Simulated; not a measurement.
# HW2Br: from a guess to a relaxed structure, part 3 of 3

Aim: relax a trial structure of HW2Br and see where it ends.

DFT PBE, scalar-relativistic, plane waves, PAW. The steps go on from the part before.

## (5) Final relaxation

The end of the coarse run is made exact in the group found at a tolerance of 0.06 Å and reduced to its primitive cell.

The input, input.yaml:

```yaml
crystal:
  lattice:
    - [4.7172814416, 0.0, 0.0]
    - [-2.3586407208, 4.0852855652, 0.0]
    - [0.0, 0.0, 6.397579186]
  atoms:
    - { symbol: H, position: [0.3333333333, 0.6666666667, 0.25] }
    - { symbol: H, position: [0.6666666667, 0.3333333333, 0.75] }
    - { symbol: W, position: [0.3333333333, 0.6666666667, 0.953482122] }
    - { symbol: W, position: [0.6666666667, 0.3333333333, 0.453482122] }
    - { symbol: W, position: [0.3333333333, 0.6666666667, 0.546517878] }
    - { symbol: W, position: [0.6666666667, 0.3333333333, 0.046517878] }
    - { symbol: Br, position: [0.0, 0.0, 0.0] }
    - { symbol: Br, position: [0.0, 0.0, 0.5] }
basis:
  ecutwfc: 420
kpoints:
  mp_grid: { grid: [12, 12, 6] }
hamiltonian:
  xc: pbe
scf:
  occupations: { method: gaussian, width: 0.1 }
output:
  forces: true
  stress: true
  eigenvalues: true
  write_density: true
  write_potential: true
  elf: true
  volumetric_format: npy
relax:
  adjacent_minimum: "off"
  f_tol: 0.01
  max_steps: 80
  cell: { stress_tol: 0.05 }
```

Started as:

```bash
> dft run input.yaml --threads 1 --pin off --max-ram 2560MiB --backend cpu --events-out ev --progress --plain --runs-dir out
```

The log of the run:

```text
Warning: RAYON_NUM_THREADS=1 ignored (pool sized by the plan → 1); use --threads N
Engine: dft, x86_64-unknown-linux-gnu
Pseudopotentials: kind: paw
Pseudopotential: H, paw, valence charge 1, recommended cutoff 420 eV (normal), H.paw
Pseudopotential: W, paw, valence charge 14, recommended cutoff 420 eV (normal), W.paw
Pseudopotential: Br, paw, valence charge 7, recommended cutoff 420 eV (normal), Br.paw
Functional definition: PBE
  parameter kappa = 0.804
  parameter beta = 0.06672455060314922
  exchange = pbe_x(kappa = kappa, mu = beta*pi^2/3)
  correlation = pbe_c(beta = beta)
Crystal: 8 atoms, lattice volume = 123.291 Å³
Basis set: ecut = 420 eV, 2391 PW (Γ), exchange–correlation on 64×64×90 points (8 copies of the dense FFT grid, shifted against one another)
Bands: 44, of which v1, the nominal top of the filled ones, is band 36 counted from 1 (35 counted from 0)
Symmetry: 24 space group operations
Space group: P63/mmc (ITA 194), of the structure as read, at distance tolerance 5.0e-5 Å
k-points: 76 of 864
Non-local potential: H, projectors of the file, l = 0: 2, l = 1: 1
Non-local potential: W, projectors of the file, l = 0: 3, l = 1: 2, l = 2: 2, l = 3: 1
Non-local potential: Br, projectors of the file, l = 0: 2, l = 1: 2, l = 2: 2
PAW form: soft (Blöchl's): semilocal exchange-correlation on the pseudo side does not see the compensation charge
PAW one-centre angular grid: H, 110 points (default); XC on 64 Gauss nodes
PAW one-centre angular grid: W, 590 points (default); XC on 64 Gauss nodes
PAW one-centre angular grid: Br, 110 points (default); XC on 64 Gauss nodes
Initial density: superposition of atomic densities (neutral atoms: chi_scale 0, normalization atom), corrected by the library's trained network
Initial wavefunctions: pseudopotential atomic-orbital guess
Functional: x = pbe(κ = 0.804, μ = 0.2195149727645171), c = pbe(β = 0.06672455060314922)
SCF iter   1: F=—  HF=-47128.468732 eV  |F-HF|=—  |Δ(HF+E_count)|=         —  Δρ=1.13e-2  dr2=2.69e-1  ethr=1.77e-3  ⟨swp⟩=6.4  Hψ=14049  notcnv=0  defer=4
preconditioner: auto → Kerker (q_TF=auto, 2.494 Å⁻¹)  [metal: Δε(μ)=0.013 eV  Ē_g=6.610 eV  σ=0.100 eV  W_gap=0.08  n_scr=22 (ndim 8)  ℏωp=21.2 eV  f_vac=0.000  D(μ)=5.17/eV (n_scr^D=40)]
SCF iter   2: F=—  HF=-47128.424501 eV  |F-HF|=—  |Δ(HF+E_count)|=   4.42e-2  Δρ=6.56e-3  dr2=1.06e-1  ethr=3.74e-4  ⟨swp⟩=1.4  Hψ=4001  notcnv=0  defer=6
SCF iter   3: F=—  HF=-47128.395738 eV  |F-HF|=—  |Δ(HF+E_count)|=   2.88e-2  Δρ=1.38e-3  dr2=3.03e-3  ethr=1.48e-4  ⟨swp⟩=2.5  Hψ=4688  notcnv=0  defer=6
SCF iter   4: F=—  HF=-47128.394985 eV  |F-HF|=—  |Δ(HF+E_count)|=   7.53e-4  Δρ=4.70e-4  dr2=7.57e-4  ethr=4.21e-6  ⟨swp⟩=2.9  Hψ=5311  notcnv=0  defer=118
SCF iter   5: F=—  HF=-47128.394825 eV  |F-HF|=—  |Δ(HF+E_count)|=   1.59e-4  Δρ=1.25e-4  dr2=1.54e-5  ethr=1.05e-6  ⟨swp⟩=2.0  Hψ=4624  notcnv=0  defer=118
SCF iter   6: F=—  HF=-47128.394849 eV  |F-HF|=—  |Δ(HF+E_count)|=   2.39e-5  Δρ=2.27e-5  dr2=4.81e-7  ethr=2.14e-8  ⟨swp⟩=2.7  Hψ=4836  notcnv=0  defer=132
SCF iter   7: F=-47128.394850 eV  HF=-47128.394850 eV  |F-HF|=3.36e-9  |Δ(HF+E_count)|=   5.25e-7  Δρ=4.32e-6  dr2=3.29e-8  ethr=1.39e-10  ⟨swp⟩=16.5  Hψ=27433  notcnv=0
SCF 1 converged in 7 iterations: F = -47128.394850 eV  dr2 = 3.29e-8
relax step   1: F+E_penalty+E_count = -47128.39484991 eV  Δ(F+E_penalty+E_count) = +0.000e0 eV  max|allowed force component| = 4.384e-2 eV/Å  Δτ_max = 0.0000 Å  P = +0.279 GPa  Ω = 123.291 Å³  (7 SCF iters, dr2 threshold 1.00e-7 eV, accepted)
Crystal: 8 atoms, lattice volume = 123.848 Å³
Basis set: ecut = 420 eV, 2415 PW (Γ), exchange–correlation on 64×64×90 points (8 copies of the dense FFT grid, shifted against one another)
Initial density: handed on by an earlier stage of this run
Initial wavefunctions: those handed on with the density
iter 1 solved again at ethr=6.83e-6 eV; its pass at ethr=3.10e-3 eV (dr2=4.92e-3 eV) is discarded
SCF iter   1: F=—  HF=-47128.401108 eV  |F-HF|=—  |Δ(HF+E_count)|=         —  Δρ=1.73e-3  dr2=4.82e-3  ethr=6.83e-6  ⟨swp⟩=2.1  Hψ=17971  notcnv=0
preconditioner: auto → Kerker (q_TF=auto, 2.492 Å⁻¹)  [metal: Δε(μ)=0.013 eV  Ē_g=6.468 eV  σ=0.100 eV  W_gap=0.07  n_scr=22 (ndim 8)  ℏωp=21.1 eV  f_vac=0.000  D(μ)=5.10/eV (n_scr^D=40)]
SCF iter   2: F=—  HF=-47128.400148 eV  |F-HF|=—  |Δ(HF+E_count)|=   9.61e-4  Δρ=1.01e-3  dr2=1.83e-3  ethr=6.69e-6  ⟨swp⟩=1.0  Hψ=3344  notcnv=0
SCF iter   3: F=—  HF=-47128.399650 eV  |F-HF|=—  |Δ(HF+E_count)|=   4.98e-4  Δρ=1.69e-4  dr2=3.90e-5  ethr=2.54e-6  ⟨swp⟩=2.0  Hψ=4727  notcnv=0
SCF iter   4: F=—  HF=-47128.399668 eV  |F-HF|=—  |Δ(HF+E_count)|=   1.86e-5  Δρ=5.82e-5  dr2=1.06e-5  ethr=5.42e-8  ⟨swp⟩=2.3  Hψ=5042  notcnv=0
iter 5 did not close the SCF: its close was put off for the readings that it lacked (scf_convergence_deferred on its scf_iter line)
SCF iter   5: F=-47128.399666 eV  HF=-47128.399666 eV  |F-HF|=1.38e-7  |Δ(HF+E_count)|=   2.44e-6  Δρ=1.50e-5  dr2=4.82e-7  ethr=1.47e-8  ⟨swp⟩=2.0  Hψ=4716  notcnv=0
SCF iter   6: F=-47128.399666 eV  HF=-47128.399666 eV  |F-HF|=3.20e-10  |Δ(HF+E_count)|=   5.22e-9  Δρ=3.15e-6  dr2=1.49e-8  ethr=6.70e-10  ⟨swp⟩=9.5  Hψ=25009  notcnv=0
SCF 2 converged in 6 iterations: F = -47128.399666 eV  dr2 = 1.49e-8
relax step   2: F+E_penalty+E_count = -47128.39966570 eV  Δ(F+E_penalty+E_count) = -4.816e-3 eV  max|allowed force component| = 2.997e-2 eV/Å  Δτ_max = 0.0005 Å  P = -0.541 GPa  Ω = 123.848 Å³  energy of the carried Pulay correction = -2.349e-4 eV  (6 SCF iters, dr2 threshold 8.00e-7 eV, accepted)
Crystal: 8 atoms, lattice volume = 123.107 Å³
iter 1 solved again at ethr=4.08e-6 eV; its pass at ethr=3.10e-3 eV (dr2=2.94e-3 eV) is discarded
SCF iter   1: F=—  HF=-47128.401753 eV  |F-HF|=—  |Δ(HF+E_count)|=         —  Δρ=9.89e-4  dr2=2.67e-3  ethr=4.08e-6  ⟨swp⟩=2.9  Hψ=14595  notcnv=0
preconditioner: auto → Kerker (q_TF=auto, 2.495 Å⁻¹)  [metal: Δε(μ)=0.006 eV  Ē_g=6.483 eV  σ=0.100 eV  W_gap=0.03  n_scr=22 (ndim 8)  ℏωp=21.2 eV  f_vac=0.000  D(μ)=5.06/eV (n_scr^D=40)]
SCF iter   2: F=—  HF=-47128.401303 eV  |F-HF|=—  |Δ(HF+E_count)|=   4.50e-4  Δρ=5.50e-4  dr2=9.50e-4  ethr=3.71e-6  ⟨swp⟩=1.0  Hψ=3345  notcnv=0
SCF iter   3: F=—  HF=-47128.401032 eV  |F-HF|=—  |Δ(HF+E_count)|=   2.71e-4  Δρ=1.17e-4  dr2=3.94e-5  ethr=1.32e-6  ⟨swp⟩=2.0  Hψ=4674  notcnv=0
SCF iter   4: F=—  HF=-47128.401032 eV  |F-HF|=—  |Δ(HF+E_count)|=   3.73e-7  Δρ=2.91e-5  dr2=1.47e-6  ethr=5.48e-8  ⟨swp⟩=2.0  Hψ=4710  notcnv=0
iter 5 did not close the SCF: its close was put off for the readings that it lacked (scf_convergence_deferred on its scf_iter line)
SCF iter   5: F=-47128.401032 eV  HF=-47128.401032 eV  |F-HF|=2.38e-8  |Δ(HF+E_count)|=   7.06e-8  Δρ=7.72e-6  dr2=7.53e-8  ethr=2.05e-9  ⟨swp⟩=2.1  Hψ=4779  notcnv=0
SCF iter   6: F=-47128.401032 eV  HF=-47128.401032 eV  |F-HF|=1.21e-9  |Δ(HF+E_count)|=   3.12e-8  Δρ=1.44e-6  dr2=1.90e-9  ethr=1.05e-10  ⟨swp⟩=8.6  Hψ=23105  notcnv=0
SCF 3 converged in 6 iterations: F = -47128.401032 eV  dr2 = 1.90e-9
relax step   3: F+E_penalty+E_count = -47128.40103217 eV  Δ(F+E_penalty+E_count) = -1.366e-3 eV  max|allowed force component| = 7.655e-3 eV/Å  Δτ_max = 0.0035 Å  P = +0.286 GPa  Ω = 123.107 Å³  energy of the carried Pulay correction = +7.739e-5 eV  (6 SCF iters, dr2 threshold 8.00e-7 eV, accepted)
[... 12 lines left out ...]
relax step   4: F+E_penalty+E_count = -47128.40112537 eV  Δ(F+E_penalty+E_count) = -9.320e-5 eV  max|allowed force component| = 1.690e-2 eV/Å  Δτ_max = 0.0025 Å  P = -0.046 GPa  Ω = 123.395 Å³  energy of the carried Pulay correction = -4.405e-5 eV  (6 SCF iters, dr2 threshold 4.00e-7 eV, accepted)
[... 11 lines left out ...]
relax step   5: F+E_penalty+E_count = -47128.40121035 eV  Δ(F+E_penalty+E_count) = -8.499e-5 eV  max|allowed force component| = 2.353e-3 eV/Å  Δτ_max = 0.0017 Å  P = +0.008 GPa  Ω = 123.356 Å³  energy of the carried Pulay correction = -2.770e-5 eV  (6 SCF iters, dr2 threshold 1.79e-8 eV, accepted)
Initial wavefunctions: pseudopotential atomic-orbital guess (no wavefunctions were taken with the density)
iter 1 solved again at ethr=2.46e-7 eV; its pass at ethr=3.10e-3 eV (dr2=1.77e-4 eV) is discarded
SCF iter   1: F=—  HF=-47128.401186 eV  |F-HF|=—  |Δ(HF+E_count)|=         —  Δρ=2.00e-5  dr2=5.28e-8  ethr=2.46e-7  ⟨swp⟩=4.1  Hψ=23833  notcnv=0
eigensolver tolerance schedule: the retry pair's looser diagonalisation over-reported the residual by 3351.32 of it (diagonalisation noise at 0.36 of the residual, at the tolerance the schedule requests for it); recorded, not acted on — ethr = c·dr2/N_el stays at c = 1.0e-1
preconditioner: auto → Kerker (q_TF=auto, 2.494 Å⁻¹)  [metal: Δε(μ)=0.002 eV  Ē_g=6.484 eV  σ=0.100 eV  W_gap=0.01  n_scr=22 (ndim 8)  ℏωp=21.1 eV  f_vac=0.000  D(μ)=5.09/eV (n_scr^D=40)]
SCF iter   2: F=—  HF=-47128.401206 eV  |F-HF|=—  |Δ(HF+E_count)|=   1.95e-5  Δρ=1.06e-5  dr2=1.47e-8  ethr=7.33e-11  ⟨swp⟩=4.0  Hψ=7881  notcnv=0
SCF iter   3: F=—  HF=-47128.401206 eV  |F-HF|=—  |Δ(HF+E_count)|=   1.41e-7  Δρ=8.69e-7  dr2=2.55e-10  ethr=2.04e-11  ⟨swp⟩=2.5  Hψ=5620  notcnv=0
iter 4 did not close the SCF: its close was put off for the readings that it lacked (scf_convergence_deferred on its scf_iter line)
SCF iter   4: F=-47128.401206 eV  HF=-47128.401206 eV  |F-HF|=2.18e-11  |Δ(HF+E_count)|=  3.86e-10  Δρ=2.25e-7  dr2=3.21e-11  ethr=1.00e-12  ⟨swp⟩=2.0  Hψ=3725  notcnv=0
iter 5 did not close the SCF: its close was put off for the readings that it lacked (scf_convergence_deferred on its scf_iter line)
SCF iter   5: F=-47128.401206 eV  HF=-47128.401206 eV  |F-HF|=7.28e-12  |Δ(HF+E_count)|=  1.46e-11  Δρ=2.99e-8  dr2=9.56e-13  ethr=1.00e-12  ⟨swp⟩=1.0  Hψ=3345  notcnv=0
iter 6 did not close the SCF: its close was put off for the readings that it lacked (scf_convergence_deferred on its scf_iter line)
SCF iter   6: F=-47128.401206 eV  HF=-47128.401206 eV  |F-HF|=7.28e-12  |Δ(HF+E_count)|=  1.46e-11  Δρ=6.15e-9  dr2=8.64e-14  ethr=1.00e-12  ⟨swp⟩=1.1  Hψ=3358  notcnv=0
iter 7 did not close the SCF: its close was put off for the readings that it lacked (scf_convergence_deferred on its scf_iter line)
SCF iter   7: F=-47128.401206 eV  HF=-47128.401206 eV  |F-HF|=1.46e-11  |Δ(HF+E_count)|=  1.46e-11  Δρ=2.64e-9  dr2=1.27e-14  ethr=1.00e-12  ⟨swp⟩=1.2  Hψ=3369  notcnv=0
SCF iter   8: F=-47128.401206 eV  HF=-47128.401206 eV  |F-HF|=0.00e0  |Δ(HF+E_count)|=    0.00e0  Δρ=9.60e-10  dr2=1.57e-15  ethr=1.00e-12  ⟨swp⟩=4.0  Hψ=10799  notcnv=0
SCF 6 converged in 8 iterations: F = -47128.401206 eV  dr2 = 1.57e-15
relax step   6: F+E_penalty+E_count = -47128.40120588 eV  Δ(F+E_penalty+E_count) = +4.474e-6 eV  max|allowed force component| = 2.449e-3 eV/Å  Δτ_max = 0.0000 Å  P = +0.007 GPa  Ω = 123.356 Å³  stress off target by 1.67e-2 GPa  SCF on the basis re-selected at this cell (its energy is not comparable with the rows above)  (8 SCF iters)
basis re-selected at this cell: Δ(F+E_penalty+E_count) = +4.474e-6 eV, ΔP = -0.000 GPa vs the last step (what re-selecting the basis moved, of the pressure what is left beyond the Pulay correction that the steps carried, after the strain that the cell walked since its last selection, with what the two solves' SCF thresholds leave and, on support functions, any second-order correction that the steps lacked; it is no measure of the basis error at this ecutwfc). This SCF's stress stands 1.67e-2 GPa from its target on what of the cell is left free (relax.cell.stress_tol is 5.00e-2 GPa) and its largest allowed force component is 2.45e-3 eV/Å (relax.f_tol is 1.00e-2 eV/Å): within both
SCF converged after 8 iterations
Free energy (F): -47128.401206 eV
Harris-Foulkes:  -47128.401206 eV  (|F-HF|=0.00e0)
Internal energy: -47128.375740 eV  (E = F + TS)
E sigma→0 (E₀):  -47128.388473 eV
Entropy (-TS):   -0.025466 eV (-3.183 meV/atom)
Fermi energy:    14.467204 eV
--- Per-component energies (eV) ---
  E_band       = -654.516223
  E_kinetic    = 2088.548192
  E_local      = -4135.259821  (includes V_loc(G=0)·N_el)
  E_nonlocal   = 155.939721
  E_hartree    = 1469.865556
  E_xc         = -1607.174285
  E_vxc        = -1176.605566  (∫ρ·V_xc dr)
  E_paw        = -38746.864964  (= ΣΔE_a)
  E_vpaw       = -526.867423  (= ΣTr[D̂ρ^β])
  E_aug_tail   = -0.002436  (compensation charges beyond the density's cutoff)
  E_ewald      = -6353.427702
  E_smearing   = -0.025466  (= −TS)
  E_closure    = 0.000000  (closes the sum)
  Σ components = -47128.401206   (vs F -47128.401206, Δ=0.00e0)
--- Forces (eV/Å), atoms counted from 1 ---
  atom   1  H      0.00000000    -0.00000000    -0.00000000
  atom   2  H      0.00000000     0.00000000     0.00000000
  atom   3  W      0.00000000    -0.00000000     0.00244930
  atom   4  W     -0.00000000     0.00000000     0.00244930
  atom   5  W      0.00000000    -0.00000000    -0.00244930
  atom   6  W     -0.00000000     0.00000000    -0.00244930
  atom   7  Br     0.00000000    -0.00000000     0.00000000
  atom   8  Br     0.00000000     0.00000000     0.00000000
  max |Σ_I F_I| component: 9.14e-18 eV/Å
--- Stress (GPa, compression-positive) ---
        0.002813       0.000000      -0.000000
        0.000000       0.002813       0.000000
       -0.000000       0.000000       0.016714
  P = ⅓ Tr σ = 0.0074 GPa (0.074 kbar)
--- Band table (eV; the first three rows and the last of 76) ---
  k-point 0: bands = ["-59.2713", "-59.2096", "-59.2032", "-59.1415", "-23.8555", "-23.7871", "-23.7852", "-23.7852", "-23.6977", "-23.6977", "-23.3364", "-23.3364", "-23.2515", "-23.2515", "-23.0862", "-23.0351", "-3.2942", "-2.5761", "7.2803", "7.3427", "7.3427", "7.5804", "8.0638", "8.0638", "9.7638", "11.8958", "12.1463", "12.1463", "12.4729", "12.4729", "12.5335", "12.7830", "13.7246", "13.7246", "14.6830", "14.6830", "14.7766", "15.8495", "15.8495", "17.2594", "17.4290", "17.4290", "17.5223", "18.2677"]
  k-point 1: bands = ["-59.2690", "-59.2233", "-59.1895", "-59.1438", "-23.8459", "-23.7859", "-23.7802", "-23.7802", "-23.7047", "-23.7047", "-23.3296", "-23.3296", "-23.2563", "-23.2563", "-23.0894", "-23.0442", "-3.2515", "-2.6307", "7.3838", "7.3838", "7.4418", "7.7231", "8.0058", "8.0058", "9.9405", "11.5862", "12.2534", "12.2534", "12.5635", "12.5635", "12.5971", "12.6213", "13.6472", "13.6472", "14.2166", "14.3417", "14.3417", "15.5318", "16.0429", "16.0429", "17.3167", "17.3167", "18.3023", "18.3023"]
  k-point 2: bands = ["-59.2624", "-59.2387", "-59.1741", "-59.1503", "-23.8228", "-23.7872", "-23.7660", "-23.7660", "-23.7228", "-23.7228", "-23.3120", "-23.3120", "-23.2701", "-23.2701", "-23.0928", "-23.0658", "-3.1314", "-2.7743", "7.5002", "7.5002", "7.8466", "7.8566", "7.8566", "8.0521", "10.3389", "10.9502", "12.2668", "12.5665", "12.5665", "12.7659", "12.8025", "12.8025", "13.4334", "13.4334", "13.4779", "13.7029", "13.7029", "13.8434", "16.3632", "16.3632", "17.0391", "17.0391", "18.3854", "18.3854"]
  k-point 75: bands = ["-59.2369", "-59.2369", "-59.1760", "-59.1760", "-23.8187", "-23.8187", "-23.8129", "-23.8129", "-23.5805", "-23.5805", "-23.4575", "-23.4575", "-23.2253", "-23.2253", "-23.0683", "-23.0683", "-2.7203", "-2.7203", "7.3905", "7.3905", "7.4320", "7.4320", "9.2716", "9.2716", "9.4265", "9.4265", "12.2019", "12.2019", "12.3801", "12.3801", "12.5874", "12.5874", "12.9420", "12.9420", "13.7456", "13.7456", "14.1027", "14.1027", "15.1128", "15.1128", "16.1615", "16.1615", "17.9652", "17.9652"]
--- Relaxed structure (5 steps of the walk, 5 accepted, 1 SCFs on fresh bases) ---
  F+E_penalty+E_count = -47128.40120588 eV   max|allowed force component| = 2.449e-3 eV/Å   (the final SCF, on the basis selected at the relaxed cell)
  cell:  # Å, volume = 123.3562 Å³
    - [4.73528273344482, 0.0, 0.0]
    - [-2.36764136672241, 4.100875141265031, 0.0]
    - [0.0, 0.0, 6.352410930046637]
  atoms:
    - { symbol: H, position: [0.33333333333333326, 0.6666666666666665, 0.25] }
    - { symbol: H, position: [0.6666666666666665, 0.33333333333333326, 0.75] }
    - { symbol: W, position: [0.33333333333333326, 0.6666666666666665, 0.952727568331057] }
    - { symbol: W, position: [0.6666666666666665, 0.33333333333333326, 0.452727568331057] }
    - { symbol: W, position: [0.33333333333333326, 0.6666666666666665, 0.547272431668943] }
    - { symbol: W, position: [0.6666666666666665, 0.33333333333333326, 0.04727243166894307] }
    - { symbol: Br, position: [3.9300081078337034e-35, 1.16875582973128e-34, -1.0591918256929238e-20] }
    - { symbol: Br, position: [5.765048662814302e-35, 2.2589398389764236e-35, 0.5] }
```

It took 96 s on 1 thread of Intel Xeon Platinum 8488C (Sapphire Rapids), shared host; peak memory 0.64 GiB.

The steps of the relaxation:

```
step  energy from step 1 (eV/cell)  largest force component (eV/Å)  pressure (GPa)  volume (Å³)
   1                        0.0000                          0.0438            0.28       123.29
   2                       -0.0048                          0.0300           -0.54       123.85
   3                       -0.0062                          0.0077            0.29       123.11
   4                       -0.0063                          0.0169           -0.05       123.39
   5                       -0.0064                          0.0024            0.01       123.36
   6                       -0.0064                          0.0024            0.01       123.36
```

Step 1 is the start. Step 6 repeats the geometry before it on a plane-wave basis chosen anew for that cell, so its energy need not be comparable with the rows above.

|  | before | after | change |
| --- | --- | --- | --- |
| a (Å) | 4.717 | 4.735 | +0.4 % |
| b (Å) | 4.717 | 4.735 | +0.4 % |
| c (Å) | 6.398 | 6.352 | -0.7 % |
| volume (Å³/atom) | 15.41 | 15.42 | +0.1 % |
| shortest distance (Å) | 1.897 | 1.888 | -0.5 % |
| space group (0.01 Å) | P6_3/mmc | P6_3/mmc | same |

Forces and stress were held to the start's 24 operations: a distortion of lower symmetry was not tested.

Density in a lattice plane of the grid's cell (edges 4.74 and 6.35 Å, at 0.333 of the third edge), which holds H and W.

Ten even steps from ' ' (0.06 e/Å³) to '@' (5.25 e/Å³):
```
                  ..--++**++--..    
                      ......        
                                    
                      ......        
                      ..--..        
                      ......        
                                    
                      ......        
                  ..--++**++--..    
                  ::**@@@@@@**::    
                ..--%%@@##@@%%--..  
                  ::**@@@@@@**::    
                  ..::++**==::..    
                    ..........      
                        ..          
                    ..........      
                  ..::++**==::..    
                  ::**@@@@@@**::    
                ..--%%@@##@@%%--..  
                  ::**@@@@@@**::    
```
Columns run along the first of these edges and rows up along the second, over one cell in 18 and 20 even steps from the bottom left corner. Atoms in the plane (fractional): H at (0.67, 0.75), W at (0.67, 0.45), W at (0.67, 0.05).

ELF in the same plane.

Ten even steps from ' ' (0.01) to '@' (1.00):
```
--::::::::::----::::==**##**==::::--
::::......::::::::..::--==--::..::::
..............::::::--==++==--::::::
................::==##@@@@@@##==::..
................::++%%@@@@@@%%++::..
................::==##@@@@@@##==::..
..............::::::--==++==--::::::
::::......::::::::..::--==--::..::::
--::::::::::----::::==**##**==::::--
----::::::------::==**++--++**==::--
----::::::----::::++**--  --**++::::
::::::..::::::::::==**++--++**==::::
..................::==******==::....
..          ..::::------==------::::
..          ..::==++++======++++==::
..          ..::::------==------::::
..................::==******==::....
::::::..::::::::::==**++--++**==::::
----::::::----::::++**--  --**++::::
----::::::------::==**++--++**==::--
```
Columns run along the first of these edges and rows up along the second, over one cell in 18 and 20 even steps from the bottom left corner. Atoms in the plane (fractional): H at (0.67, 0.75), W at (0.67, 0.45), W at (0.67, 0.05).

Both are smooth fields of the valence electrons: close to the nuclei they are not physical.

The highest ELF values outside the cores: 1.00 at H; 0.92 in the shell around Br, 0.8 Å from Br; 0.65 on the W–W line, 1.4 Å from W.

## (6) Summary of results

This closing draws on all 3 parts. Changes of volume or cell count from the first structure of part 1.

```
                                                              quantity                                                                       value
                                symmetry at the end (tolerance 0.05 Å)                                              space group P6_3/mmc (No. 194)
                                                     conventional cell  a = 4.735 Å, b = 4.735 Å, c = 6.352 Å, α = 90.00°, β = 90.00°, γ = 120.00°
                                                                volume                                                               15.42 Å³/atom
energy over the elements (uncorrected; H, N, O, F and Cl as molecules)                                                               +1.13 eV/atom
                                                       gap on the mesh                                                                none (metal)
```

What this shows: The space group P6_3/mmc (No. 194) is kept, and the volume per atom shrinks by 28.9 % from the first guess. The formation energy is positive, so the separate elements lie lower. No finished test with a distortion of lower symmetry is shown, so the end may be a saddle point. Spin-orbit coupling is left out for W. Other magnetic orders were not searched.
